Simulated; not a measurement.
# Cu3Te2: one candidate structure

Aim: relax Cu3Te2 from this start, La2O3 type (P321, No. 150), and see where it ends.

Computed with an electronic-structure code (DFT PBE, scalar-relativistic, plane waves, PAW, unless a step's input says otherwise).

## 1. The starting structure

It takes space group P321 (No. 150, trigonal). The conventional cell has a = 4.129 Å, b = 4.129 Å, c = 6.430 Å, α = 90.00°, β = 90.00°, γ = 120.00°. Cu (site symmetry 2) is surrounded by 2 Cu at 1.79 Å and 2 Te at 2.25 Å. Around Te (site symmetry 3) lie 6 Cu at 2.25 to 3.05 Å.

Structure file:

```cif
data_structure
_symmetry_space_group_name_H-M 'P 1'
_symmetry_Int_Tables_number 1
_cell_length_a 4.1288
_cell_length_b 4.1288
_cell_length_c 6.4295
_cell_angle_alpha 90.000
_cell_angle_beta 90.000
_cell_angle_gamma 120.000
_cell_volume 94.92
loop_
_atom_site_label
_atom_site_type_symbol
_atom_site_fract_x
_atom_site_fract_y
_atom_site_fract_z
_atom_site_occupancy
Cu1 Cu 0.25000 0.25000 0.00000 1
Cu2 Cu 0.75000 0.00000 0.00000 1
Cu3 Cu 0.00000 0.75000 0.00000 1
Te1 Te 0.33333 0.66667 0.25000 1
Te2 Te 0.66667 0.33333 0.75000 1
```

## 2. Quick check of gap, pressure and forces

input.yaml reads:

```yaml
crystal:
  lattice:
    - [4.1287565671, 0.0, 0.0]
    - [-2.0643782836, 3.5756080732, 0.0]
    - [0.0, 0.0, 6.429513928]
  atoms:
    - { symbol: Cu, position: [0.25, 0.25, 0.0] }
    - { symbol: Cu, position: [0.75, 0.0, 0.0] }
    - { symbol: Cu, position: [0.0, 0.75, 0.0] }
    - { symbol: Te, position: [0.3333333333, 0.6666666667, 0.25] }
    - { symbol: Te, position: [0.6666666667, 0.3333333333, 0.75] }
basis:
  ecutwfc: 420
kpoints:
  mp_grid: { grid: [6, 6, 4] }
hamiltonian:
  xc: pbe
scf:
  occupations: { method: gaussian, width: 0.1 }
  lower_state_search: "off"
output:
  forces: true
  stress: true
  eigenvalues: true
```

Started as:

```bash
dft run input.yaml --threads 1 --pin off --max-ram 2560MiB --backend cpu --events-out ev --progress --plain --runs-dir out
```

The log of the run, cut to the lines that bear on the results:

```text
[...]
SCF converged after 8 iterations
Free energy (F): -33823.732998 eV
[...]
E sigma→0 (E₀):  -33823.726791 eV
Entropy (-TS):   -0.012414 eV (-2.483 meV/atom)
Fermi energy:    12.804780 eV
[...]
--- Forces (eV/Å), atoms counted from 1 ---
  atom   1  Cu     9.59009052    16.61052403    -0.00000000
  atom   2  Cu   -19.18018104    -0.00000000     0.00000000
  atom   3  Cu     9.59009052   -16.61052403     0.00000000
  atom   4  Te     0.00000000     0.00000000     8.31751242
  atom   5  Te     0.00000000     0.00000000    -8.31751242
[...]
--- Stress (GPa, compression-positive) ---
       84.688024       0.000000       0.000000
        0.000000      84.688024       0.000000
        0.000000       0.000000      44.982586
  P = ⅓ Tr σ = 71.4529 GPa (714.529 kbar)
--- Band table (eV; the first three rows and the last of 24) ---
[...]
```

Run time: 23 s. Hardware: 1 thread of Intel Xeon at 2.50GHz (Skylake/Cascade Lake), shared host; peak memory 0.4 GiB.

The probe gives pressure 71.5 GPa, largest force 19.18 eV/Å, gap on this mesh none (metal). With stress or forces this large, a rough relaxation on a coarse mesh goes ahead of the careful one.

## 3. A loose first relaxation

input.yaml: that of step 2 with these lines changed.

```diff
@@ -24 +24,6 @@
   eigenvalues: true
+relax:
+  adjacent_minimum: "off"
+  f_tol: 0.04
+  max_steps: 70
+  cell: { stress_tol: 0.4 }
```

Started as:

```bash
dft run input.yaml --threads 1 --pin off --max-ram 2560MiB --backend cpu --events-out ev --progress --plain --runs-dir out
```

The log of the run:

```text
Warning: RAYON_NUM_THREADS=1 ignored (pool sized by the plan → 1); use --threads N
Engine: dft, x86_64-unknown-linux-gnu
Pseudopotentials: kind: paw
Pseudopotential: Cu, paw, valence charge 19, recommended cutoff 420 eV (normal), Cu.paw
Pseudopotential: Te, paw, valence charge 16, recommended cutoff 420 eV (normal), Te.paw
Functional definition: PBE
  parameter kappa = 0.804
  parameter beta = 0.06672455060314922
  exchange = pbe_x(kappa = kappa, mu = beta*pi^2/3)
  correlation = pbe_c(beta = beta)
Crystal: 5 atoms, lattice volume = 94.918 Å³
Basis set: ecut = 420 eV, 1797 PW (Γ), exchange–correlation on 60×60×90 points (8 copies of the dense FFT grid, shifted against one another)
Bands: 54, of which v1, the nominal top of the filled ones, is band 45 counted from 1 (44 counted from 0)
Symmetry: 6 space group operations
Space group: P321 (ITA 150), of the structure as read, at distance tolerance 4.6e-5 Å
k-points: 24 of 144 (time reversal used)
Non-local potential: Cu, projectors of the file, l = 0: 3, l = 1: 2, l = 2: 3, l = 3: 1
Non-local potential: Te, projectors of the file, l = 0: 2, l = 1: 2, l = 2: 2, l = 3: 2
PAW form: soft (Blöchl's): semilocal exchange-correlation on the pseudo side does not see the compensation charge
PAW one-centre angular grid: Cu, 590 points (default); XC on 64 Gauss nodes
PAW one-centre angular grid: Te, 590 points (default); XC on 64 Gauss nodes
Initial density: superposition of atomic densities (neutral atoms: chi_scale 0, normalization atom), corrected by the library's trained network
Initial wavefunctions: pseudopotential atomic-orbital guess
Functional: x = pbe(κ = 0.804, μ = 0.2195149727645171), c = pbe(β = 0.06672455060314922)
SCF iter   1: F=—  HF=-33823.739879 eV  |F-HF|=—  |Δ(HF+E_count)|=         —  Δρ=9.02e-3  dr2=3.60e-2  ethr=1.77e-3  ⟨swp⟩=6.0  Hψ=5028  notcnv=0  defer=43
preconditioner: auto → LDOS  [metal: Δε(μ)=0.034 eV  Ē_g=10.777 eV  σ=0.100 eV  W_gap=0.19  n_scr=34 (ndim 8)  ℏωp=25.6 eV  f_vac=0.176  D(μ)=2.49/eV (n_scr^D=22)  β→1.0]
SCF iter   2: F=—  HF=-33823.764635 eV  |F-HF|=—  |Δ(HF+E_count)|=   2.48e-2  Δρ=1.31e-2  dr2=8.23e-2  ethr=4.04e-5  ⟨swp⟩=2.0  Hψ=2753  notcnv=0  defer=62
SCF iter   3: F=—  HF=-33823.736735 eV  |F-HF|=—  |Δ(HF+E_count)|=   2.79e-2  Δρ=4.91e-3  dr2=1.41e-2  ethr=4.04e-5  ⟨swp⟩=2.0  Hψ=2468  notcnv=0  defer=62
SCF iter   4: F=—  HF=-33823.733586 eV  |F-HF|=—  |Δ(HF+E_count)|=   3.15e-3  Δρ=2.07e-3  dr2=2.54e-3  ethr=1.58e-5  ⟨swp⟩=2.0  Hψ=1627  notcnv=0  defer=62
SCF iter   5: F=—  HF=-33823.733080 eV  |F-HF|=—  |Δ(HF+E_count)|=   5.06e-4  Δρ=7.85e-4  dr2=4.29e-4  ethr=2.85e-6  ⟨swp⟩=2.0  Hψ=1549  notcnv=0  defer=62
SCF iter   6: F=—  HF=-33823.732989 eV  |F-HF|=—  |Δ(HF+E_count)|=   9.20e-5  Δρ=9.62e-5  dr2=7.88e-6  ethr=4.82e-7  ⟨swp⟩=2.0  Hψ=1710  notcnv=0  defer=62
SCF iter   7: F=—  HF=-33823.732998 eV  |F-HF|=—  |Δ(HF+E_count)|=   9.28e-6  Δρ=1.76e-5  dr2=1.16e-7  ethr=8.85e-9  ⟨swp⟩=2.0  Hψ=1773  notcnv=0  defer=62
SCF iter   8: F=-33823.732998 eV  HF=-33823.732998 eV  |F-HF|=2.95e-9  |Δ(HF+E_count)|=   1.82e-7  Δρ=3.81e-6  dr2=6.17e-9  ethr=1.12e-10  ⟨swp⟩=10.6  Hψ=6410  notcnv=0
SCF 1 converged in 8 iterations: F = -33823.732998 eV  dr2 = 6.17e-9
relax step   1: F+E_penalty+E_count = -33823.73299798 eV  Δ(F+E_penalty+E_count) = +0.000e0 eV  max|allowed force component| = 1.918e1 eV/Å  Δτ_max = 0.0000 Å  P = +71.453 GPa  Ω = 94.918 Å³  (8 SCF iters, dr2 threshold 1.00e-7 eV, accepted)
Crystal: 5 atoms, lattice volume = 106.261 Å³
Basis set: ecut = 420 eV, 2045 PW (Γ), exchange–correlation on 60×60×90 points (8 copies of the dense FFT grid, shifted against one another)
Initial density: handed on by an earlier stage of this run
Initial wavefunctions: those handed on with the density
iter 1 solved again at ethr=1.52e-4 eV; its pass at ethr=3.10e-3 eV (dr2=1.35e-1 eV) is discarded
SCF iter   1: F=—  HF=-33832.430601 eV  |F-HF|=—  |Δ(HF+E_count)|=         —  Δρ=1.50e-2  dr2=1.36e-1  ethr=1.52e-4  ⟨swp⟩=2.2  Hψ=7505  notcnv=0
preconditioner: auto → LDOS  [metal: Δε(μ)=0.022 eV  Ē_g=9.435 eV  σ=0.100 eV  W_gap=0.13  n_scr=34 (ndim 8)  ℏωp=24.2 eV  f_vac=0.151  D(μ)=4.35/eV (n_scr^D=34)  β→1.0]
SCF iter   2: F=—  HF=-33832.486371 eV  |F-HF|=—  |Δ(HF+E_count)|=   5.58e-2  Δρ=1.20e-2  dr2=1.23e-1  ethr=1.52e-4  ⟨swp⟩=2.8  Hψ=2663  notcnv=0
SCF iter   3: F=—  HF=-33832.439589 eV  |F-HF|=—  |Δ(HF+E_count)|=   4.68e-2  Δρ=9.60e-3  dr2=5.22e-2  ethr=1.38e-4  ⟨swp⟩=2.0  Hψ=2634  notcnv=0  defer=48
SCF iter   4: F=—  HF=-33832.432043 eV  |F-HF|=—  |Δ(HF+E_count)|=   7.55e-3  Δρ=3.63e-3  dr2=1.27e-2  ethr=5.87e-5  ⟨swp⟩=2.0  Hψ=1698  notcnv=0  defer=48
SCF iter   5: F=—  HF=-33832.432954 eV  |F-HF|=—  |Δ(HF+E_count)|=   9.11e-4  Δρ=4.25e-3  dr2=1.37e-2  ethr=1.43e-5  ⟨swp⟩=2.4  Hψ=1719  notcnv=0  defer=48
SCF iter   6: F=—  HF=-33832.430854 eV  |F-HF|=—  |Δ(HF+E_count)|=   2.10e-3  Δρ=1.52e-3  dr2=2.52e-3  ethr=1.43e-5  ⟨swp⟩=2.4  Hψ=1632  notcnv=0  defer=48
SCF iter   7: F=—  HF=-33832.430477 eV  |F-HF|=—  |Δ(HF+E_count)|=   3.77e-4  Δρ=1.65e-4  dr2=2.04e-5  ethr=2.84e-6  ⟨swp⟩=2.0  Hψ=1588  notcnv=0  defer=48
SCF iter   8: F=—  HF=-33832.430497 eV  |F-HF|=—  |Δ(HF+E_count)|=   2.00e-5  Δρ=7.02e-5  dr2=4.93e-6  ethr=2.29e-8  ⟨swp⟩=2.0  Hψ=1770  notcnv=0  defer=48
SCF iter   9: F=-33832.430499 eV  HF=-33832.430499 eV  |F-HF|=4.92e-8  |Δ(HF+E_count)|=   1.69e-6  Δρ=1.84e-5  dr2=2.65e-7  ethr=5.62e-10  ⟨swp⟩=7.8  Hψ=6595  notcnv=0
SCF 2 converged in 9 iterations: F = -33832.430499 eV  dr2 = 2.65e-7
relax step   2: F+E_penalty+E_count = -33832.43049884 eV  Δ(F+E_penalty+E_count) = -8.698e0 eV  max|allowed force component| = 6.259e0 eV/Å  Δτ_max = 0.1908 Å  P = +20.422 GPa  Ω = 106.261 Å³  energy of the carried Pulay correction = -6.856e-3 eV  (9 SCF iters, dr2 threshold 5.00e-7 eV, accepted)
Crystal: 5 atoms, lattice volume = 113.872 Å³
Basis set: ecut = 420 eV, 2249 PW (Γ), exchange–correlation on 60×60×90 points (8 copies of the dense FFT grid, shifted against one another)
iter 1 solved again at ethr=7.86e-5 eV; its pass at ethr=3.10e-3 eV (dr2=7.00e-2 eV) is discarded
SCF iter   1: F=—  HF=-33833.989176 eV  |F-HF|=—  |Δ(HF+E_count)|=         —  Δρ=1.02e-2  dr2=6.98e-2  ethr=7.86e-5  ⟨swp⟩=2.2  Hψ=7820  notcnv=0
preconditioner: auto → LDOS  [metal: Δε(μ)=0.015 eV  Ē_g=8.990 eV  σ=0.100 eV  W_gap=0.09  n_scr=34 (ndim 8)  ℏωp=23.3 eV  f_vac=0.152  D(μ)=4.79/eV (n_scr^D=36)  β→1.0]
SCF iter   2: F=—  HF=-33833.986002 eV  |F-HF|=—  |Δ(HF+E_count)|=   3.17e-3  Δρ=6.04e-3  dr2=4.49e-2  ethr=7.84e-5  ⟨swp⟩=2.0  Hψ=2520  notcnv=0
SCF iter   3: F=—  HF=-33833.979269 eV  |F-HF|=—  |Δ(HF+E_count)|=   6.73e-3  Δρ=5.63e-3  dr2=2.24e-2  ethr=5.05e-5  ⟨swp⟩=2.0  Hψ=2502  notcnv=0
SCF iter   4: F=—  HF=-33833.975190 eV  |F-HF|=—  |Δ(HF+E_count)|=   4.08e-3  Δρ=2.35e-3  dr2=4.58e-3  ethr=2.52e-5  ⟨swp⟩=2.1  Hψ=1838  notcnv=0
SCF iter   5: F=—  HF=-33833.974347 eV  |F-HF|=—  |Δ(HF+E_count)|=   8.43e-4  Δρ=1.01e-3  dr2=8.39e-4  ethr=5.15e-6  ⟨swp⟩=2.2  Hψ=1823  notcnv=0
SCF iter   6: F=—  HF=-33833.974230 eV  |F-HF|=—  |Δ(HF+E_count)|=   1.17e-4  Δρ=2.81e-4  dr2=6.90e-5  ethr=9.43e-7  ⟨swp⟩=2.0  Hψ=1553  notcnv=0
SCF iter   7: F=—  HF=-33833.974179 eV  |F-HF|=—  |Δ(HF+E_count)|=   5.08e-5  Δρ=1.28e-4  dr2=1.44e-5  ethr=7.75e-8  ⟨swp⟩=1.1  Hψ=1254  notcnv=0
SCF iter   8: F=—  HF=-33833.974177 eV  |F-HF|=—  |Δ(HF+E_count)|=   1.87e-6  Δρ=2.62e-5  dr2=5.99e-7  ethr=1.62e-8  ⟨swp⟩=2.0  Hψ=1645  notcnv=0
SCF iter   9: F=-33833.974177 eV  HF=-33833.974177 eV  |F-HF|=4.90e-8  |Δ(HF+E_count)|=   2.67e-8  Δρ=7.84e-6  dr2=7.35e-8  ethr=5.62e-10  ⟨swp⟩=7.6  Hψ=5201  notcnv=0
SCF 3 converged in 9 iterations: F = -33833.974177 eV  dr2 = 7.35e-8
relax step   3: F+E_penalty+E_count = -33833.97417683 eV  Δ(F+E_penalty+E_count) = -1.544e0 eV  max|allowed force component| = 3.367e0 eV/Å  Δτ_max = 0.0616 Å  P = +7.618 GPa  Ω = 113.872 Å³  energy of the carried Pulay correction = -1.104e-2 eV  (9 SCF iters, dr2 threshold 5.00e-7 eV, accepted)
[... 13 lines left out ...]
relax step   4: F+E_penalty+E_count = -33834.83311260 eV  Δ(F+E_penalty+E_count) = -8.589e-1 eV  max|allowed force component| = 3.804e-1 eV/Å  Δτ_max = 0.2000 Å  P = +0.406 GPa  Ω = 120.749 Å³  energy of the carried Pulay correction = -1.457e-2 eV  (8 SCF iters, dr2 threshold 5.00e-7 eV, accepted)
[... 13 lines left out ...]
relax step   5: F+E_penalty+E_count = -33834.85238811 eV  Δ(F+E_penalty+E_count) = -1.928e-2 eV  max|allowed force component| = 2.700e-1 eV/Å  Δτ_max = 0.0210 Å  P = +0.358 GPa  Ω = 119.334 Å³  energy of the carried Pulay correction = -1.386e-2 eV  (8 SCF iters, dr2 threshold 5.00e-7 eV, accepted)
[... 12 lines left out ...]
relax step   6: F+E_penalty+E_count = -33834.86995334 eV  Δ(F+E_penalty+E_count) = -1.757e-2 eV  max|allowed force component| = 9.842e-2 eV/Å  Δτ_max = 0.0642 Å  P = +0.391 GPa  Ω = 115.907 Å³  energy of the carried Pulay correction = -1.211e-2 eV  (7 SCF iters, dr2 threshold 5.00e-7 eV, accepted)
[... 11 lines left out ...]
relax step   7: F+E_penalty+E_count = -33834.87255213 eV  Δ(F+E_penalty+E_count) = -2.599e-3 eV  max|allowed force component| = 2.993e-2 eV/Å  Δτ_max = 0.0275 Å  P = -0.107 GPa  Ω = 115.672 Å³  energy of the carried Pulay correction = -1.199e-2 eV  (6 SCF iters, dr2 threshold 5.00e-7 eV, accepted)
Basis set: ecut = 420 eV, 2273 PW (Γ), exchange–correlation on 64×64×90 points (8 copies of the dense FFT grid, shifted against one another)
Initial wavefunctions: pseudopotential atomic-orbital guess (no wavefunctions were taken with the density)
iter 1 solved again at ethr=5.85e-7 eV; its pass at ethr=3.10e-3 eV (dr2=5.21e-4 eV) is discarded
SCF iter   1: F=—  HF=-33834.838985 eV  |F-HF|=—  |Δ(HF+E_count)|=         —  Δρ=2.54e-3  dr2=2.30e-4  ethr=5.85e-7  ⟨swp⟩=3.0  Hψ=8311  notcnv=0
preconditioner: auto → LDOS  [metal: Δε(μ)=0.027 eV  Ē_g=8.586 eV  σ=0.100 eV  W_gap=0.15  n_scr=34 (ndim 8)  ℏωp=23.2 eV  f_vac=0.118  D(μ)=4.20/eV (n_scr^D=34)  β→1.0]
SCF iter   2: F=—  HF=-33834.887905 eV  |F-HF|=—  |Δ(HF+E_count)|=   4.89e-2  Δρ=2.34e-3  dr2=4.28e-3  ethr=2.59e-7  ⟨swp⟩=2.9  Hψ=2511  notcnv=0  recentre
SCF iter   3: F=—  HF=-33834.880782 eV  |F-HF|=—  |Δ(HF+E_count)|=   7.12e-3  Δρ=9.27e-4  dr2=1.87e-4  ethr=2.59e-7  ⟨swp⟩=2.1  Hψ=2377  notcnv=0
SCF iter   4: F=—  HF=-33834.886911 eV  |F-HF|=—  |Δ(HF+E_count)|=   6.13e-3  Δρ=9.87e-4  dr2=7.51e-4  ethr=2.11e-7  ⟨swp⟩=2.0  Hψ=2365  notcnv=0  recentre
SCF iter   5: F=—  HF=-33834.887079 eV  |F-HF|=—  |Δ(HF+E_count)|=   1.68e-4  Δρ=1.07e-4  dr2=1.94e-5  ethr=2.11e-7  ⟨swp⟩=2.0  Hψ=1812  notcnv=0
SCF iter   6: F=—  HF=-33834.887051 eV  |F-HF|=—  |Δ(HF+E_count)|=   2.82e-5  Δρ=4.71e-5  dr2=2.55e-6  ethr=2.18e-8  ⟨swp⟩=1.8  Hψ=1325  notcnv=0
SCF iter   7: F=—  HF=-33834.887028 eV  |F-HF|=—  |Δ(HF+E_count)|=   2.30e-5  Δρ=7.11e-6  dr2=8.80e-8  ethr=2.86e-9  ⟨swp⟩=2.0  Hψ=1826  notcnv=0
SCF iter   8: F=-33834.887028 eV  HF=-33834.887028 eV  |F-HF|=2.75e-9  |Δ(HF+E_count)|=   1.86e-8  Δρ=2.15e-6  dr2=3.05e-9  ethr=3.60e-12  ⟨swp⟩=3.9  Hψ=5766  notcnv=0
SCF 8 converged in 8 iterations: F = -33834.887028 eV  dr2 = 3.05e-9
relax step   8: F+E_penalty+E_count = -33834.88702786 eV  Δ(F+E_penalty+E_count) = -1.448e-2 eV  max|allowed force component| = 3.247e-2 eV/Å  Δτ_max = 0.0000 Å  P = +0.135 GPa  Ω = 115.672 Å³  stress off target by 2.29e-1 GPa  SCF on the basis re-selected at this cell (its energy is not comparable with the rows above)  (8 SCF iters)
basis re-selected at this cell: Δ(F+E_penalty+E_count) = -1.448e-2 eV, ΔP = +0.242 GPa vs the last step (what re-selecting the basis moved, of the pressure what is left beyond the Pulay correction that the steps carried, after the strain that the cell walked since its last selection, with what the two solves' SCF thresholds leave and, on support functions, any second-order correction that the steps lacked; it is no measure of the basis error at this ecutwfc). The dense FFT grid was sized anew with the basis: this SCF ran on 32×32×45 points, the steps before it on 30×30×45, so part of this shift can come from that change (see relax.cell in the input reference). This SCF's stress stands 2.29e-1 GPa from its target on what of the cell is left free (relax.cell.stress_tol is 4.00e-1 GPa) and its largest allowed force component is 3.25e-2 eV/Å (relax.f_tol is 4.00e-2 eV/Å): within both
SCF converged after 8 iterations
Free energy (F): -33834.887028 eV
Harris-Foulkes:  -33834.887028 eV  (|F-HF|=2.75e-9)
Internal energy: -33834.866043 eV  (E = F + TS)
E sigma→0 (E₀):  -33834.876535 eV
Entropy (-TS):   -0.020985 eV (-4.197 meV/atom)
Fermi energy:    9.336326 eV
--- Per-component energies (eV) ---
  E_band       = -1981.130277
  E_kinetic    = 1258.917679
  E_local      = -22353.764763  (includes V_loc(G=0)·N_el)
  E_nonlocal   = 557.301361
  E_hartree    = 10618.264653
  E_xc         = -514.168622
  E_vxc        = -550.755551  (∫ρ·V_xc dr)
  E_paw        = -14320.851024  (= ΣΔE_a)
  E_vpaw       = -2129.363389  (= ΣTr[D̂ρ^β])
  E_aug_tail   = 0.000425  (compensation charges beyond the density's cutoff)
  E_ewald      = -9080.565753
  E_smearing   = -0.020985  (= −TS)
  E_closure    = 0.000000  (closes the sum)
  Σ components = -33834.887028   (vs F -33834.887028, Δ=0.00e0)
--- Forces (eV/Å), atoms counted from 1 ---
  atom   1  Cu     0.00351537     0.00608880    -0.00000000
  atom   2  Cu    -0.00703074    -0.00000000    -0.00000000
  atom   3  Cu     0.00351537    -0.00608880     0.00000000
  atom   4  Te     0.00000000    -0.00000000    -0.03247059
  atom   5  Te     0.00000000     0.00000000     0.03247059
  max |Σ_I F_I| component: 1.80e-16 eV/Å
--- Stress (GPa, compression-positive) ---
        0.229098      -0.000000       0.000000
       -0.000000       0.229098      -0.000000
        0.000000      -0.000000      -0.051905
  P = ⅓ Tr σ = 0.1354 GPa (1.354 kbar)
--- Band table (eV; the first three rows and the last of 24) ---
  k-point 0: bands = ["-103.0387", "-103.0304", "-103.0304", "-60.5386", "-60.5262", "-60.5262", "-60.4284", "-60.4017", "-60.4017", "-60.3092", "-60.2905", "-60.2905", "-27.2017", "-27.1994", "-27.1926", "-27.1926", "-27.1854", "-27.1854", "-27.1452", "-27.1452", "-27.1441", "-27.1441", "-2.5630", "-1.1159", "3.0291", "5.6447", "5.9094", "5.9094", "6.0449", "6.2294", "6.2294", "6.5187", "6.6330", "6.6907", "6.6907", "6.7362", "6.8337", "6.8337", "7.3986", "7.3986", "8.6769", "8.6769", "8.8190", "9.6622", "9.6622", "11.1825", "12.3518", "14.2990", "14.2990", "14.6923", "15.1886", "15.1886", "16.4754", "16.4754"]
  k-point 1: bands = ["-103.0387", "-103.0304", "-103.0304", "-60.5386", "-60.5262", "-60.5262", "-60.4284", "-60.4017", "-60.4017", "-60.3093", "-60.2905", "-60.2905", "-27.2020", "-27.1991", "-27.1929", "-27.1921", "-27.1859", "-27.1852", "-27.1453", "-27.1452", "-27.1442", "-27.1441", "-2.4126", "-1.4086", "3.4635", "5.4497", "5.8684", "5.9464", "6.1239", "6.2211", "6.2572", "6.5701", "6.6329", "6.6956", "6.6967", "6.7516", "6.8378", "6.8515", "7.3967", "7.3978", "8.1407", "8.4928", "9.0940", "9.1571", "9.8343", "11.6744", "12.5621", "13.9347", "14.2841", "14.6909", "14.7511", "15.2710", "15.6680", "16.5273"]
  k-point 2: bands = ["-103.0387", "-103.0304", "-103.0304", "-60.5386", "-60.5262", "-60.5262", "-60.4284", "-60.4017", "-60.4017", "-60.3093", "-60.2905", "-60.2905", "-27.2022", "-27.1989", "-27.1925", "-27.1925", "-27.1856", "-27.1856", "-27.1452", "-27.1452", "-27.1441", "-27.1441", "-2.0829", "-1.8638", "4.0248", "5.1429", "5.8996", "5.8996", "6.1830", "6.2536", "6.2536", "6.6310", "6.6388", "6.7009", "6.7009", "6.8583", "6.8583", "6.8736", "7.3957", "7.3957", "7.4466", "8.6672", "8.6672", "9.5690", "9.5690", "12.3686", "12.4896", "13.9818", "13.9818", "14.0977", "14.7178", "14.7178", "16.2627", "16.4575"]
  k-point 23: bands = ["-103.0335", "-103.0329", "-103.0329", "-60.5339", "-60.5339", "-60.5216", "-60.4305", "-60.4000", "-60.4000", "-60.3029", "-60.3029", "-60.2873", "-27.2004", "-27.2004", "-27.1933", "-27.1888", "-27.1888", "-27.1848", "-27.1459", "-27.1444", "-27.1444", "-27.1428", "-1.4825", "-1.4825", "4.4293", "4.4293", "4.8657", "5.7055", "5.9400", "5.9400", "6.0484", "6.1142", "6.1142", "6.8456", "6.8456", "7.0061", "7.0826", "7.2205", "7.2205", "7.2995", "7.5743", "7.5743", "7.6076", "9.3797", "9.3797", "11.5285", "11.5996", "11.5996", "14.7085", "16.4090", "16.4401", "16.4401", "16.9495", "17.5876"]
--- Relaxed structure (7 steps of the walk, 7 accepted, 1 SCFs on fresh bases) ---
  F+E_penalty+E_count = -33834.88702786 eV   max|allowed force component| = 3.247e-2 eV/Å   (the final SCF, on the basis selected at the relaxed cell)
  cell:  # Å, volume = 115.6725 Å³
    - [4.495693552369861, 3.143305652900766e-11, -1.247000466447293e-28]
    - [-2.247846776212153, 3.89338482396649, 2.4938764862559276e-28]
    - [-1.9419191573880435e-28, 3.363269726929674e-28, 6.608548181717856]
  atoms:
    - { symbol: Cu, position: [0.33013109844638383, 0.33013109844638383, -6.475351618926837e-19] }
    - { symbol: Cu, position: [0.6698689015536161, -1.078988302996538e-17, -6.475351618926824e-19] }
    - { symbol: Cu, position: [-1.1102230246251565e-16, 0.6698689015536161, -6.475351619326256e-19] }
    - { symbol: Te, position: [0.3333333333333333, 0.6666666666666669, 0.31235916183011575] }
    - { symbol: Te, position: [0.6666666666666667, 0.33333333333333337, 0.6876408381698843] }
```

It took 3.6 min on 1 thread of Intel Xeon at 2.50GHz (Skylake/Cascade Lake), shared host; peak memory 0.44 GiB.

Step by step:

| step | E - E(step 1) (eV/cell) | largest force component (eV/Å) | pressure (GPa) | volume (Å³) |
| --- | --- | --- | --- | --- |
| 1 | 0.0000 | 19.1802 | 71.45 | 94.92 |
| 2 | -8.6975 | 6.2591 | 20.42 | 106.26 |
| 3 | -10.2412 | 3.3671 | 7.62 | 113.87 |
| 4 | -11.1001 | 0.3804 | 0.41 | 120.75 |
| 5 | -11.1194 | 0.2700 | 0.36 | 119.33 |
| 6 | -11.1370 | 0.0984 | 0.39 | 115.91 |
| 7 | -11.1396 | 0.0299 | -0.11 | 115.67 |
| 8 | -11.1540 | 0.0325 | 0.14 | 115.67 |

Step 1 is the start. Step 8 repeats the geometry before it on a plane-wave basis chosen anew for that cell, so its energy need not be comparable with the rows above.

|  | before | after | change |
| --- | --- | --- | --- |
| a (Å) | 4.129 | 4.496 | +8.9 % |
| b (Å) | 4.129 | 4.496 | +8.9 % |
| c (Å) | 6.430 | 6.609 | +2.8 % |
| volume (Å³/atom) | 18.98 | 23.13 | +21.9 % |
| shortest distance (Å) | 1.788 | 2.555 | +42.9 % |
| space group (0.01 Å) | P321 | P321 | same |

The end holds layers, chains or molecules that no bond joins, and this functional has no dispersion term, so the space between them comes out too large.

The run keeps the 6 symmetry operations of the start, so it could not have lowered the symmetry.

(Continued in part 2 of 2.)
